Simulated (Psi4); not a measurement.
# BBrF2 (SMILES FB(F)Br): a chain of runs, part 2 of 2

Psi4 1.11.

### 4 Summary of results

What follows sums up all 2 parts.

```
                                                                       quantity             value
                                  run 1, M06-2X/STO-3G: total energy at the end    -2767.54774 Eh
                                            run 1, M06-2X/STO-3G: dipole moment            1.13 D
                                              run 1, M06-2X/STO-3G: HOMO energy          -6.87 eV
                                              run 1, M06-2X/STO-3G: LUMO energy           4.38 eV
                                            run 1, M06-2X/STO-3G: HOMO–LUMO gap          11.25 eV
                               run 2, M06-2X/STO-3G: lowest harmonic wavenumber          340 cm⁻¹
                              run 2, M06-2X/STO-3G: highest harmonic wavenumber         1630 cm⁻¹
                                        run 2, M06-2X/STO-3G: zero-point energy       29.7 kJ/mol
run 2, M06-2X/STO-3G: ideal-gas entropy at 298.15 K (symmetry number 2 as used)  68.2 cal/(mol K)
```

In words: The optimisation (run 1, M06-2X/STO-3G) took 7 steps and changed the energy by -0.740 eV. All 6 modes (run 2, M06-2X/STO-3G) are real, so the shape is a minimum at this level.

Of two timed runs behind this (inputs of 4 atoms), the shorter took 26 s of wall time and the longer 72 s, on one thread of Intel Xeon Platinum 8259CL (Skylake/Cascade Lake). The hosts were shared with other jobs, which can slow a run.
